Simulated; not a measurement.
# RaF2 (Fm-3m): convergence with n extra bands

Aim: find how far n extra bands must go before the results for RaF2 settle, at PBE. This setting moves, with any that are tied to it; all else stays.

Program: an electronic-structure code. These are calculated values, not measurements. Logs are shortened: lines on timing, memory, paths and dates and some standing lists are left out, and cuts for length are marked.

### Step 1. The crystal as given

Symmetry: Fm-3m, No. 225, cubic system. Conventional cell: a = 6.368 Å, b = 6.368 Å, c = 6.368 Å, α = 90.00°, β = 90.00°, γ = 90.00°. Ra (site symmetry m-3m) has 8 F at 2.76 Å as nearest neighbours. F (site symmetry -43m) has 4 Ra at 2.76 Å as nearest neighbours.

### Step 2. With n extra bands 1

Input file input.yaml:

```yaml
crystal:
  lattice:
    - [0.0, 3.184, 3.184]
    - [3.184, 0.0, 3.184]
    - [3.184, 3.184, 0.0]
  atoms:
    - { symbol: Ra, position: [0.0, 0.0, 0.0] }
    - { symbol: F, position: [0.75, 0.75, 0.75] }
    - { symbol: F, position: [0.25, 0.25, 0.25] }
kpoints:
  mp_grid: { grid: [7, 7, 7] }
scf:
  occupations: { method: fermi_dirac, width: 0.05 }
  n_extra_bands: 1
hamiltonian:
  xc: pbe
  pseudopotentials: { kind: all_electron, lapw: { basis_error: 0.001 } }
output:
  forces: true
  stress: true
  eigenvalues: true
```

Potentials or basis: all-electron LAPW, scalar-relativistic.

Started as:

```sh
dft run input.yaml --threads 2 --pin off --max-ram 6144MiB --backend cpu --events-out ev --progress --plain --runs-dir out
```

Log:

```text
Warning: RAYON_NUM_THREADS=2 ignored (pool sized by the plan → 2); use --threads N
LAPW: plane waves up to 7.484 Å⁻¹, error target 1.0e-3 eV per atom; small_component_spin mean_spin; F in spheres of 1.274 Å, 7 of its electrons in bands, Dirac shells []; Ra in spheres of 1.483 Å, 42 of its electrons in bands, Dirac shells [] (how accurate: hamiltonian.pseudopotentials.lapw.basis_error, Limitations)
scf.n_extra_bands = 1 over 28 filled bands (N_el = 56.0): the run solves 29 bands
Engine: dft, aarch64-unknown-linux-gnu
Pseudopotentials: kind: all_electron
Pseudopotential: Ra, LAPW, valence charge 42, lapw/all_electron/scalar/gaussian/Ra, Koelling and Harmon's equation, gaussian nucleus
Pseudopotential: F, LAPW, valence charge 7, lapw/all_electron/scalar/gaussian/F, Koelling and Harmon's equation, gaussian nucleus
Functional definition: PBE
  parameter kappa = 0.804
  parameter beta = 0.06672455060314922
  exchange = pbe_x(kappa = kappa, mu = beta*pi^2/3)
  correlation = pbe_c(beta = beta)
Crystal: 3 atoms, lattice volume = 64.558 Å³
Basis set: ecut = 213.3838402382941 eV, 459 PW (Γ), exchange–correlation at level 2
Bands: 29, of which v1, the nominal top of the filled ones, is band 28 counted from 1 (27 counted from 0)
Symmetry: 48 space group operations
Space group: Fm-3m (ITA 225), of the structure as read, at distance tolerance 4.0e-5 Å
k-points: 20 of 343
Non-local potential: Ra, projectors of the file, none
Non-local potential: F, projectors of the file, none
Initial density: superposition of atomic densities (chi_scale 0.1, normalization cell, long waves kept (reshape's long-wave potential 0.00 eV rms))
Initial wavefunctions: plane waves of lowest kinetic energy (no species holds an atomic orbital)
Functional: x = pbe(κ = 0.804, μ = 0.2195149727645171), c = pbe(β = 0.06672455060314922)
iter 1 solved again at ethr=2.51e-3 eV; its pass at ethr=1.00e-1 eV (dr2=1.41e0 eV) is discarded
SCF iter   1: F=—  HF=-684724.620476 eV  |F-HF|=—  |Δ(HF+E_count)|=         —  Δρ=3.73e-2  dr2=1.41e0  ethr=2.51e-3  ⟨swp⟩=2.0  Hψ=3673  notcnv=0
preconditioner: auto → none  [insulator: Δε(μ)=7.874 eV  Ē_g=16.068 eV  σ=0.050 eV  W_gap=1.00  n_scr=14 (ndim 8)  ℏωp=22.6 eV  f_vac=0.122  D(μ)=0.00/eV (n_scr^D=0)  ε∞_Penn≈3.0]
iter 2 solved again at ethr=1.23e-4 eV; its pass at ethr=2.51e-3 eV (dr2=6.87e-2 eV) is discarded
SCF iter   2: F=—  HF=-684723.251852 eV  |F-HF|=—  |Δ(HF+E_count)|=    1.37e0  Δρ=6.96e-3  dr2=6.87e-2  ethr=1.23e-4  ⟨swp⟩=2.0  Hψ=3186  notcnv=0
SCF iter   3: F=—  HF=-684722.773768 eV  |F-HF|=—  |Δ(HF+E_count)|=   4.78e-1  Δρ=9.20e-3  dr2=9.28e-2  ethr=1.23e-4  ⟨swp⟩=3.0  Hψ=2066  notcnv=0
SCF iter   4: F=—  HF=-684722.787601 eV  |F-HF|=—  |Δ(HF+E_count)|=   1.38e-2  Δρ=9.17e-4  dr2=1.06e-3  ethr=1.23e-4  ⟨swp⟩=3.0  Hψ=1936  notcnv=0
SCF iter   5: F=—  HF=-684722.785904 eV  |F-HF|=—  |Δ(HF+E_count)|=   1.70e-3  Δρ=4.43e-4  dr2=2.19e-4  ethr=1.89e-6  ⟨swp⟩=3.0  Hψ=2035  notcnv=0
SCF iter   6: F=—  HF=-684722.785555 eV  |F-HF|=—  |Δ(HF+E_count)|=   3.49e-4  Δρ=1.05e-4  dr2=1.05e-5  ethr=3.90e-7  ⟨swp⟩=3.0  Hψ=2058  notcnv=0
SCF iter   7: F=—  HF=-684722.785525 eV  |F-HF|=—  |Δ(HF+E_count)|=   2.97e-5  Δρ=1.82e-5  dr2=2.76e-7  ethr=1.87e-8  ⟨swp⟩=3.0  Hψ=2022  notcnv=0
SCF iter   8: F=-684722.785525 eV  HF=-684722.785525 eV  |F-HF|=1.05e-9  |Δ(HF+E_count)|=   5.01e-8  Δρ=2.74e-6  dr2=4.54e-9  ethr=4.93e-10  ⟨swp⟩=3.0  Hψ=2050  notcnv=0
SCF 1 converged in 8 iterations: F = -684722.785525 eV  dr2 = 4.54e-9
SCF converged after 8 iterations
Free energy (F): -684722.785525 eV
Harris-Foulkes:  -684722.785525 eV  (|F-HF|=1.05e-9)
Internal energy: -684722.785525 eV  (E = F + TS)
E sigma→0 (E₀):  -684722.785525 eV
Fermi energy:    9.469571 eV
--- Per-component energies (eV) ---
  E_band       = -5431.943339
  E_kinetic    = 808960.395763
  E_xc         = -12527.624832
  E_electrostatic = -1481155.556456  (all electrons and nuclei)
  E_smearing   = -0.000000  (= −TS)
  E_closure    = 0.000000  (closes the sum)
  E_atoms      = -684706.453984  (free atoms, spherical and without spin; not in F)
  Σ components = -684722.785525   (vs F -684722.785525, Δ=0.00e0)
  Basis errors (estimates in eV, not in F): energy 3.5e-4 per atom: plane waves 3.1e-4 (1.8e-4 summed), levels above the bands 7.5e-54, relativity 3.4e-8, radial functions 3.4e-5, core shells 1.5e-9; eigenvalues (radial functions only) 2.4e-6; not estimated: angular momenta, meshes, grids; target (lapw.basis_error) 1.0e-3; muffin-tin radii F 1.274 Å, Ra 1.483 Å
--- Forces (eV/Å), atoms counted from 1 ---
  atom   1  Ra     0.00000000    -0.00000000     0.00000000
  atom   2  F     -0.00000000    -0.00000000     0.00000000
  atom   3  F      0.00000000     0.00000000     0.00000000
  max |Σ_I F_I| component: 3.47e-18 eV/Å
--- Stress (GPa, compression-positive) ---
        1.823264       0.000000       0.000000
        0.000000       1.823264       0.000000
        0.000000       0.000000       1.823264
  P = ⅓ Tr σ = 1.8233 GPa (18.233 kbar)
--- Band table (eV; the first three rows and the last of 20) ---
  k-point 0: bands = ["-255.7279", "-255.7279", "-255.7279", "-255.7261", "-255.7261", "-255.7261", "-255.7238", "-225.1756", "-142.6949", "-142.6949", "-142.6949", "-52.4471", "-52.4471", "-52.4424", "-52.4424", "-52.4424", "-18.4355", "-12.7362", "-12.6829", "-0.0365", "-0.0365", "-0.0365", "4.8771", "4.8771", "4.8771", "6.1550", "6.1550", "6.1550", "12.3904"]
  k-point 1: bands = ["-255.7279", "-255.7279", "-255.7279", "-255.7261", "-255.7261", "-255.7261", "-255.7238", "-225.1756", "-142.6949", "-142.6949", "-142.6949", "-52.4471", "-52.4471", "-52.4424", "-52.4424", "-52.4424", "-18.4159", "-12.7624", "-12.6970", "-0.1073", "-0.0808", "-0.0808", "4.9585", "4.9585", "5.0919", "6.0082", "6.1486", "6.1486", "12.8936"]
  k-point 2: bands = ["-255.7279", "-255.7279", "-255.7279", "-255.7261", "-255.7261", "-255.7261", "-255.7238", "-225.1756", "-142.6949", "-142.6949", "-142.6949", "-52.4471", "-52.4471", "-52.4424", "-52.4423", "-52.4423", "-18.3710", "-12.8193", "-12.7321", "-0.2485", "-0.1756", "-0.1756", "5.1209", "5.1209", "5.5468", "5.7679", "6.1537", "6.1537", "13.9986"]
  k-point 19: bands = ["-255.7279", "-255.7279", "-255.7279", "-255.7261", "-255.7261", "-255.7261", "-255.7238", "-225.1756", "-142.6949", "-142.6949", "-142.6949", "-52.4471", "-52.4471", "-52.4424", "-52.4423", "-52.4423", "-18.2954", "-12.8653", "-12.8381", "-0.5676", "-0.3339", "-0.1961", "5.0496", "5.7718", "5.9189", "5.9518", "6.0880", "6.1185", "13.8967"]
```

It took 4.2 s on 2 threads of Arm Neoverse V2, shared host; peak memory 0.3 GiB.

What came out:

- Free energy: -684722.7855 eV
- Pressure: 1.8 GPa
- Band gap on the k mesh: 6.09 eV, indirect (least direct gap 6.24 eV)

### Step 3. With n extra bands 2

input.yaml: that of step 2 with these lines changed.

```diff
@@ -13,3 +13,3 @@
   occupations: { method: fermi_dirac, width: 0.05 }
-  n_extra_bands: 1
+  n_extra_bands: 2
 hamiltonian:
```

Potentials or basis: all-electron LAPW, scalar-relativistic.

Started as:

```sh
dft run input.yaml --threads 2 --pin off --max-ram 6144MiB --backend cpu --events-out ev --progress --plain --runs-dir out
```

Run time: 3.8 s. Hardware: 2 threads of Arm Neoverse V2, shared host; peak memory 0.3 GiB.

Results:

```yaml
Free_energy: -684722.7855 eV
Pressure: 1.8 GPa
Band_gap_on_the_k_mesh: 6.09 eV, indirect (least direct gap 6.24 eV)
```

### Step 4. With n extra bands 4

input.yaml: that of step 3 with these lines changed.

```diff
@@ -13,3 +13,3 @@
   occupations: { method: fermi_dirac, width: 0.05 }
-  n_extra_bands: 2
+  n_extra_bands: 4
 hamiltonian:
```

Started as:

```sh
dft run input.yaml --threads 2 --pin off --max-ram 6144MiB --backend cpu --events-out ev --progress --plain --runs-dir out
```

It took 4.6 s on 2 threads of Arm Neoverse V2, shared host; peak memory 0.3 GiB.

Results:

```
Free energy            : -684722.7855 eV
Pressure               : 1.8 GPa
Band gap on the k mesh : 6.09 eV, indirect (least direct gap 6.24 eV)
```

### Step 5. With n extra bands 8

input.yaml: that of step 4 with these lines changed.

```diff
@@ -13,3 +13,3 @@
   occupations: { method: fermi_dirac, width: 0.05 }
-  n_extra_bands: 4
+  n_extra_bands: 8
 hamiltonian:
```

Started as:

```sh
dft run input.yaml --threads 2 --pin off --max-ram 6144MiB --backend cpu --events-out ev --progress --plain --runs-dir out
```

Run time: 4.7 s. Hardware: 2 threads of Arm Neoverse V2, shared host; peak memory 0.3 GiB.

Results:

```yaml
Free_energy: -684722.7855 eV
Pressure: 1.8 GPa
Band_gap_on_the_k_mesh: 6.09 eV, indirect (least direct gap 6.24 eV)
```

### Step 6. With n extra bands 16

input.yaml: that of step 5 with these lines changed.

```diff
@@ -13,3 +13,3 @@
   occupations: { method: fermi_dirac, width: 0.05 }
-  n_extra_bands: 8
+  n_extra_bands: 16
 hamiltonian:
```

Potentials or basis: all-electron LAPW, scalar-relativistic.

Started as:

```sh
dft run input.yaml --threads 2 --pin off --max-ram 6144MiB --backend cpu --events-out ev --progress --plain --runs-dir out
```

It took 4.8 s on 2 threads of Arm Neoverse V2, shared host; peak memory 0.31 GiB.

The run converged. Its results:

```yaml
Free_energy: -684722.7855 eV
Pressure: 1.8 GPa
Band_gap_on_the_k_mesh: 6.09 eV, indirect (least direct gap 6.24 eV)
```

### Step 7. With n extra bands 32

input.yaml: that of step 6 with these lines changed.

```diff
@@ -13,3 +13,3 @@
   occupations: { method: fermi_dirac, width: 0.05 }
-  n_extra_bands: 16
+  n_extra_bands: 32
 hamiltonian:
```

Started as:

```sh
dft run input.yaml --threads 2 --pin off --max-ram 6144MiB --backend cpu --events-out ev --progress --plain --runs-dir out
```

It took 6.1 s on 2 threads of Arm Neoverse V2, shared host; peak memory 0.34 GiB.

Results (log left out):

| Item | Value |
| --- | --- |
| Free energy | -684722.7855 eV |
| Pressure | 1.8 GPa |
| Band gap on the k mesh | 6.09 eV, indirect (least direct gap 6.24 eV) |

### Step 8. Summary

| n extra bands | energy less the tightest run, at zero smearing (meV/atom) | SCF cycles | CPU time (s) | peak memory (GiB) |
| --- | --- | --- | --- | --- |
| 1 | 0.00 | 8 | 7.6 | 0.3 |
| 2 | 0.00 | 8 | 7.1 | 0.3 |
| 4 | 0.00 | 8 | 8.2 | 0.3 |
| 8 | 0.00 | 8 | 8.9 | 0.3 |
| 16 | 0.00 | 8 | 9.2 | 0.31 |
| 32 | 0.00 | 8 | 12 | 0.34 |

Against the tightest run, the energy stays within 1 meV/atom from 1 on. The tightest run that finished is the yardstick and may itself not be fully converged.

Caveats: spin-orbit coupling is left out, which moves the levels of the heavy elements; an odd mesh through Γ misses points on the zone boundary, where band edges often lie.
